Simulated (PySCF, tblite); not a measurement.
# C₅H₁₂GaNS: geometry, infrared bands and NMR shifts

What infrared bands and NMR shifts should C₅H₁₂GaNS (`C#[C][Ga@@H-]([NH3+])[C@H](C)CS`) show?

Programs: tblite 0.8.0 and PySCF 2.14.0, with density-fitted response routines of our own. Each step states its level of theory. These are calculated values for one molecule in the gas phase, unless marked as measured. Atoms count from 0, in the outputs and in this text.

### 1 The molecule as given

20 atoms, charge 0, multiplicity 1; geometry from: force field or distance geometry start.

Bonds of the start (Å): C0–C1 1.18, C1–Ga2 1.96, Ga2–N3 1.94, Ga2–C4 1.96, C4–C5 1.52, C4–C6 1.52, C6–S7 1.84, C0–H8 1.08, Ga2–H9 1.62, N3–H10 1.04, N3–H11 1.04, N3–H12 1.06, C4–H13 1.11, C5–H14 1.14, C5–H15 1.10, C5–H16 1.09, C6–H17 1.10, C6–H18 1.11, S7–H19 1.42.

### 2 Relaxing the molecule with GFN2-xTB

Job settings and geometry (Å):

```
{"job": {"kind": "relax", "xc": "GFN2-xTB", "basis": "xTB"}, "charge": 0, "multiplicity": 1}
C     -1.418200     2.670400    -1.332700
C     -1.316800     1.630800    -0.775800
Ga    -1.127300    -0.067700     0.182500
N     -2.439100    -1.341000    -0.456400
C      0.697100    -0.786300     0.132200
C      1.233700    -0.755600     1.554400
C      1.675700     0.017300    -0.703400
S      1.814500     1.719200    -0.028000
H     -1.518000     3.606900    -1.853500
H     -1.533300     0.169100     1.735200
H     -3.353800    -0.844800    -0.484200
H     -2.157200    -1.771000    -1.360800
H     -2.486100    -2.091300     0.295600
H      0.664900    -1.841700    -0.207800
H      0.982500     0.294800     1.916400
H      2.323600    -0.845200     1.622800
H      0.655900    -1.472300     2.138400
H      1.444400     0.010800    -1.783700
H      2.678000    -0.433400    -0.546400
H      3.174400     2.141700    -0.047700
```

Command:

```
> OMP_NUM_THREADS=1 python probes_run.py task.json out
```

One launch serves the whole session: the jobs run in the order shown.

Standard output:

```text
step      E/eV     max force
  0    -654.16062    3.456
  1    -654.25381    6.899
  2    -654.60190    1.292
  3    -654.72031    1.514
  4    -654.85470    1.680
  5    -654.95309    0.678
  6    -654.99974    0.520
  7    -655.02870    0.470
  8    -655.05257    0.404
  9    -655.07088    0.365
 10    -655.08483    0.322
 11    -655.09835    0.284
 12    -655.11062    0.234
 13    -655.11897    0.274
 14    -655.12502    0.307
 15    -655.13159    0.250
 16    -655.13788    0.218
 17    -655.14339    0.197
 18    -655.14810    0.194
 19    -655.15241    0.207
 20    -655.15697    0.162
 21    -655.16201    0.209
 22    -655.16736    0.232
 23    -655.17342    0.254
 24    -655.17990    0.199
 25    -655.18619    0.210
 26    -655.19274    0.205
 27    -655.20004    0.194
 28    -655.20776    0.190
 29    -655.21482    0.182
 30    -655.21861    0.314
 31    -655.22154    0.523
 32    -655.23010    0.261
 33    -655.24006    0.197
 34    -655.25616    0.380
 35    -655.27062    0.311
 36    -655.28529    0.555
 37    -655.30244    0.251
 38    -655.31307    0.218
 39    -655.32368    0.237
 40    -655.33154    0.222
 41    -655.33863    0.209
 42    -655.34324    0.225
 43    -655.34801    0.154
 44    -655.35213    0.127
 45    -655.35511    0.125
 46    -655.35715    0.123
 47    -655.36013    0.128
 48    -655.36450    0.182
 49    -655.37051    0.182
 50    -655.37633    0.176
 51    -655.38065    0.169
 52    -655.38354    0.155
 53    -655.38599    0.164
 54    -655.38877    0.171
 55    -655.39187    0.146
 56    -655.39604    0.123
 57    -655.39792    0.156
 58    -655.40310    0.188
 59    -655.40754    0.182
 60    -655.41263    0.165
 61    -655.41666    0.145
 62    -655.42053    0.175
 63    -655.42516    0.209
 64    -655.43063    0.249
 65    -655.43588    0.192
 66    -655.44084    0.195
 67    -655.44668    0.212
 68    -655.45328    0.222
 69    -655.46037    0.216
 70    -655.46609    0.173
 71    -655.47060    0.198
 72    -655.47470    0.173
 73    -655.48027    0.233
 74    -655.48675    0.334
 75    -655.49327    0.223
 76    -655.49824    0.157
 77    -655.50138    0.114
 78    -655.50379    0.105
 79    -655.50644    0.163
 80    -655.50939    0.109
 81    -655.51231    0.109
 82    -655.51485    0.105
 83    -655.51787    0.231
 84    -655.52235    0.176
 85    -655.53057    0.248
 86    -655.53625    0.164
 87    -655.54141    0.178
 88    -655.54603    0.180
 89    -655.55036    0.187
 90    -655.55592    0.372
 91    -655.55988    0.115
 92    -655.56203    0.317
 93    -655.56442    0.110
 94    -655.56626    0.205
 95    -655.56811    0.151
 96    -655.56943    0.117
 97    -655.57080    0.078
 98    -655.57199    0.078
 99    -655.57297    0.072
100    -655.57413    0.084
101    -655.57517    0.107
102    -655.57595    0.132
103    -655.57656    0.140
104    -655.57731    0.098
105    -655.57798    0.047
106    -655.57859    0.059
107    -655.57909    0.072
108    -655.57956    0.057
109    -655.58004    0.053
110    -655.58046    0.040
111    -655.58078    0.039
112    -655.58108    0.035
113    -655.58144    0.048
114    -655.58189    0.053
115    -655.58242    0.054
116    -655.58293    0.056
117    -655.58339    0.048
118    -655.58381    0.052
119    -655.58417    0.041
120    -655.58449    0.046
121    -655.58482    0.064
122    -655.58520    0.065
123    -655.58564    0.059
124    -655.58610    0.041
125    -655.58659    0.054
126    -655.58708    0.054
127    -655.58755    0.041
128    -655.58799    0.042
129    -655.58842    0.036
130    -655.58878    0.039
131    -655.58903    0.038
132    -655.58920    0.029
133    -655.58936    0.028
134    -655.58954    0.031
135    -655.58975    0.031
136    -655.58995    0.034
137    -655.59012    0.029
138    -655.59029    0.031
139    -655.59049    0.049
140    -655.59076    0.056
141    -655.59107    0.057
142    -655.59137    0.036
143    -655.59166    0.040
144    -655.59195    0.041
145    -655.59223    0.045
146    -655.59248    0.049
147    -655.59266    0.026
148    -655.59277    0.023
149    -655.59284    0.036
150    -655.59290    0.021
151    -655.59295    0.020
152    -655.59302    0.026
153    -655.59312    0.034
154    -655.59325    0.035
155    -655.59337    0.026
156    -655.59346    0.016
157    -655.59351    0.016
158    -655.59355    0.015
159    -655.59359    0.014
160    -655.59364    0.017
161    -655.59369    0.016
162    -655.59373    0.014
163    -655.59377    0.016
164    -655.59383    0.023
165    -655.59392    0.028
166    -655.59404    0.026
167    -655.59414    0.019
168    -655.59419    0.013
169    -655.59422    0.015
170    -655.59425    0.014
171    -655.59429    0.017
172    -655.59434    0.013
173    -655.59437    0.019
174    -655.59439    0.009
```

Step by step: (not every step is listed)

```
step  energy from step 0 (eV)  largest force (eV/Å)
   0                   0.0000                3.4559
   1                  -0.0932                6.8990
   2                  -0.4413                1.2916
   3                  -0.5597                1.5137
   4                  -0.6941                1.6801
   5                  -0.7925                0.6784
   6                  -0.8391                0.5195
   7                  -0.8681                0.4699
   8                  -0.8919                0.4037
  24                  -1.0193                0.1991
  40                  -1.1709                0.2223
  56                  -1.2354                0.1229
  72                  -1.3141                0.1729
  88                  -1.3854                0.1795
 104                  -1.4167                0.0976
 120                  -1.4239                0.0465
 136                  -1.4293                0.0343
 152                  -1.4324                0.0260
 168                  -1.4336                0.0130
 169                  -1.4336                0.0145
 170                  -1.4336                0.0140
 171                  -1.4337                0.0172
 172                  -1.4337                0.0127
 173                  -1.4338                0.0187
 174                  -1.4338                0.0094
```

Distances of close pairs at the start and the end, largest changes first:

```
  bond  before (Å)  after (Å)  change (Å)
Ga2–S7       3.448      2.735      -0.714
Ga2–N3       1.937      2.224      +0.288
Ga2–C4       1.961      2.062      +0.100
S7–H19       1.424      1.335      -0.090
Ga2–H9       1.622      1.552      -0.070
N3–H12       1.063      1.017      -0.046
C5–H14       1.139      1.094      -0.045
 C0–C1       1.184      1.208      +0.024
```

The final coordinates are the input of the step that follows.

### 3 Vibrational analysis with GFN2-xTB

Job settings and geometry (Å):

```
{"job": {"kind": "ir", "xc": "GFN2-xTB", "basis": "xTB"}, "charge": 0, "multiplicity": 1}
C     -1.810182     2.234046    -2.252156
C     -1.450940     1.582534    -1.300193
Ga    -0.718618     0.588486     0.217744
N     -2.352626    -0.919226     0.156273
C      0.878638    -0.681946    -0.073432
C      1.299616    -1.366930     1.232079
C      1.950620     0.295624    -0.547838
S      1.660609     1.936645     0.211495
H     -2.140949     2.799244    -3.080218
H     -1.082174     1.058487     1.651591
H     -3.235758    -0.428545     0.279694
H     -2.376011    -1.373635    -0.754358
H     -2.286173    -1.638588     0.872131
H      0.794498    -1.463231    -0.844352
H      1.357704    -0.646503     2.052948
H      2.272288    -1.855950     1.136752
H      0.564114    -2.123411     1.511236
H      1.856862     0.485256    -1.618960
H      2.977180    -0.006388    -0.325408
H      1.836154     1.534710     1.471936
```

Standard output:

```text
mode    cm-1     km/mol
  1      51.0      0.25
  2      57.4      0.74
  3      80.6      9.19
  4      93.8      8.48
  5     109.0      0.44
  6     115.1      3.53
  7     145.7     12.44
  8     166.2      9.11
  9     197.9      2.78
 10     218.3     22.69
 11     223.9     15.91
 12     268.1     44.66
 13     288.9     12.11
 14     372.4     32.15
 15     378.1     80.32
 16     382.4     25.62
 17     419.4      7.47
 18     451.9     45.95
 19     532.9    197.41
 20     579.0    134.43
 21     629.0    204.72
 22     665.6     12.90
 23     676.1     40.81
 24     678.0     53.90
 25     759.0      2.52
 26     899.2     10.00
 27     920.6      5.38
 28     965.1     20.77
 29    1060.6      1.86
 30    1087.1      2.48
 31    1133.6     13.33
 32    1188.1      2.83
 33    1216.2    273.13
 34    1247.3      6.07
 35    1302.6      6.26
 36    1410.3      1.45
 37    1442.6      0.26
 38    1491.5     29.33
 39    1496.8     10.56
 40    1499.4     32.85
 41    1502.9      2.29
 42    1683.2    374.05
 43    2142.9     18.27
 44    2383.5     91.36
 45    2848.1     80.86
 46    2938.0     35.93
 47    2945.9     57.71
 48    2960.2     77.92
 49    2975.6     17.80
 50    2985.7     36.68
 51    3310.6     12.83
 52    3363.4     23.76
 53    3380.5      8.45
 54    3391.0      6.69
```

The strongest bands and the atoms that carry them (share of the mass-weighted mode):

```
cm⁻¹  km/mol                                  atoms
 378    80.3           H11 26 %, H19 25 %, H12 23 %
 533   197.4             C4 37 %, H9 20 %, Ga2 12 %
 579   134.4                       H9 66 %, C4 18 %
 629   204.7                                H9 87 %
1216   273.1  H11 28 %, H10 28 %, H12 27 %, N3 15 %
1683   374.1                                H9 98 %
2384    91.4                               H19 97 %
2848    80.9                               H13 93 %
```

### 4 NMR shieldings: PBE0/pcSseg-1

The job, as its differences from that of step 3:

```diff
@@ -1,2 +1,2 @@
-{"job": {"kind": "ir", "xc": "GFN2-xTB", "basis": "xTB"}, "charge": 0, "multiplicity": 1}
+{"job": {"kind": "nmr", "xc": "PBE0", "basis": "pcSseg-1"}, "charge": 0, "multiplicity": 1}
 C     -1.810182     2.234046    -2.252156
```

Method: GIAO PBE0/pcSseg-1 NMR shielding, non-relativistic, gas phase.

Standard output:

```text
coarse grid: 74416 points
cycle   1  E = -2574.4165162504  dE =  6.397e-02  |g| = 1.060e+00  |ddm| = 4.138e+00
cycle   2  E = -2574.3609137287  dE =  5.560e-02  |g| = 1.213e+00  |ddm| = 1.558e+00
cycle   3  E = -2574.5465519931  dE = -1.856e-01  |g| = 1.425e-01  |ddm| = 9.177e-01
cycle   4  E = -2574.5485819423  dE = -2.030e-03  |g| = 1.021e-01  |ddm| = 1.630e-01
cycle   5  E = -2574.5510408383  dE = -2.459e-03  |g| = 2.097e-02  |ddm| = 7.831e-02
cycle   6  E = -2574.5511492541  dE = -1.084e-04  |g| = 4.406e-03  |ddm| = 2.479e-02
cycle   7  E = -2574.5511537360  dE = -4.482e-06  |g| = 1.528e-03  |ddm| = 5.459e-03
final grid: 156536 points
cycle   8  E = -2574.5512197116  dE =  4.493e-07  |g| = 2.176e-03  |ddm| = 4.960e-03
cycle   9  E = -2574.5512182881  dE =  1.424e-06  |g| = 3.219e-03  |ddm| = 5.440e-03
cycle  10  E = -2574.5512208957  dE = -2.608e-06  |g| = 1.197e-04  |ddm| = 3.282e-03
cycle  11  E = -2574.5512208993  dE = -3.583e-09  |g| = 3.062e-05  |ddm| = 1.585e-04
cycle  12  E = -2574.5512208994  dE = -1.401e-10  |g| = 1.267e-05  |ddm| = 2.902e-05
converged SCF energy = -2574.5512208994

GIAO shielding tensors (ppm)
atom      isotropic    diamagn.    paramagn.     s11        s22        s33       span
  0 C       87.039     261.038    -174.000     -1.053      3.645    258.525    259.578
  1 C       84.219     264.318    -180.100    -22.246    -15.339    290.241    312.487
  2 Ga    1577.270    2636.609   -1059.339   1398.144   1637.102   1696.566    298.422
  3 N      234.158     316.495     -82.337    225.648    236.475    240.349     14.701
  4 C      151.985     249.276     -97.291    114.386    162.469    179.100     64.714
  5 C      166.381     247.516     -81.136    144.409    168.591    186.142     41.733
  6 C      144.586     250.647    -106.061    117.416    148.565    167.777     50.361
  7 S      556.350    1056.121    -499.771    370.035    564.305    734.710    364.675
  8 H       30.162      33.654      -3.492     24.394     24.677     41.414     17.019
  9 H       27.387      29.270      -1.883     20.685     23.880     37.597     16.911
 10 H       30.019      28.302       1.717     23.601     26.577     39.877     16.276
 11 H       30.090      30.066       0.024     24.324     26.869     39.077     14.754
 12 H       30.280      30.035       0.244     23.241     27.209     40.389     17.147
 13 H       30.125      33.543      -3.419     26.336     27.943     36.095      9.759
 14 H       30.071      31.208      -1.137     26.077     29.699     34.437      8.360
 15 H       30.604      29.858       0.746     25.970     27.373     38.468     12.498
 16 H       30.438      30.996      -0.557     25.005     29.476     36.834     11.828
 17 H       28.424      31.136      -2.712     24.670     26.251     34.351      9.681
 18 H       29.007      30.478      -1.472     23.046     27.634     36.339     13.293
 19 H       28.975      30.952      -1.977     22.811     28.452     35.661     12.850
```

It took 96 s on 1 thread of Arm Neoverse N1, shared host; peak memory 1.1 GiB.

Shifts follow as δ = σ(reference) − σ, with reference shieldings (ppm) from runs at the same level and on the same kind of geometry: ¹H TMS 31.72, ¹³C TMS 186.9, ¹⁵N NH3 267.7, ³³S CS2 504. The references are single molecules in the gas phase, so shifts against H2O, NH3, PH3, H3PO4 or CFCl3 are not on the usual liquid scales and can be off by tens of ppm. Atoms listed in one row are averaged.

```
        atoms                                     environment  σ (ppm)  δ (ppm)
           C1                                   alkyne carbon     84.2    102.7
           C0                          terminal alkyne carbon     87.0     99.9
           C6                             sp3 CH2 bonded to S    144.6     42.3
           C4                             sp3 CH bonded to Ga    152.0     34.9
           C5                                   methyl carbon    166.4     20.5
           H9               hydrogen on a Ga bonded to 2 C, N    27.39     4.33
          H17              hydrogen on an sp3 CH2 bonded to S    28.42     3.29
          H19                      hydrogen on a thiol sulfur    28.97     2.74
          H18              hydrogen on an sp3 CH2 bonded to S    29.01     2.71
          H13              hydrogen on an sp3 CH bonded to Ga    30.12     1.59
H10, H11, H12  hydrogen on a donor nitrogen of a Lewis adduct    30.13     1.59
           H8            hydrogen on a terminal alkyne carbon    30.16     1.56
H14, H15, H16                     hydrogen on a methyl carbon    30.37     1.35
          Ga2                          Ga bonded to 2 C, N, H     1577        –
           N3                donor nitrogen of a Lewis adduct    234.2     33.6
           S7                                    thiol sulfur      556      -53
```

The run also stored atomic charges by several schemes (e):

```
atoms  Mulliken    IAO  Hirshfeld  ESP fit
   C0     -0.31  -0.26      -0.15    -0.27
   C1     -0.21  -0.30      -0.22    -0.38
  Ga2      0.75   0.46       0.29     0.69
   N3     -0.49  -0.59      -0.18    -0.93
   C4     -0.64  -0.38      -0.15     0.07
   C5     -0.21  -0.40      -0.13    -0.23
   C6     -0.26  -0.31      -0.07    -0.33
   S7     -0.07   0.04       0.02    -0.25
```

Mayer bond orders: C0–C1 2.67, C1–Ga2 0.72, Ga2–N3 0.26, Ga2–C4 0.71, C4–C5 1.02, C4–C6 0.99, C6–S7 1.00.

### 5 Summary of results

| quantity | value |
| --- | --- |
| strongest single infrared mode (GFN2-xTB) | 1683 cm⁻¹, 374 km/mol |
| zero-point energy (GFN2-xTB) | 93.9 kcal/mol |
| ¹³C shifts against TMS (PBE0/pcSseg-1) | 102.7, 99.9, 42.3, 34.9, 20.5 ppm |
| ¹H shifts against TMS (PBE0/pcSseg-1, means over atoms taken as alike) | 4.33, 3.29, 2.74, 2.71, 1.59, 1.59, 1.56, 1.35 ppm |
| ¹⁵N shifts against NH3 (PBE0/pcSseg-1) | 33.6 ppm |
| ³³S shifts against CS2 (PBE0/pcSseg-1) | -53 ppm |
| shieldings of Ga (PBE0/pcSseg-1) | Ga2 1577.3 ppm |

The optimisation took 174 steps and gained 1.434 eV; among the close pairs (by a distance rule), Ga2–S7 changed most, from 3.448 to 2.735 Å. All 54 modes are real, so the xTB geometry is a minimum. The strongest single mode, at 1683 cm⁻¹, moves mainly H9. Unscaled tight-binding wavenumbers are off by several per cent, some by more. Its intensities can rank the bands wrongly. At PBE0/pcSseg-1: Shielding is most anisotropic at S7 (span 365 ppm, paramagnetic term -500 ppm). Spin-orbit coupling is left out, which matters for shieldings and couplings at and beside the heavy atoms.
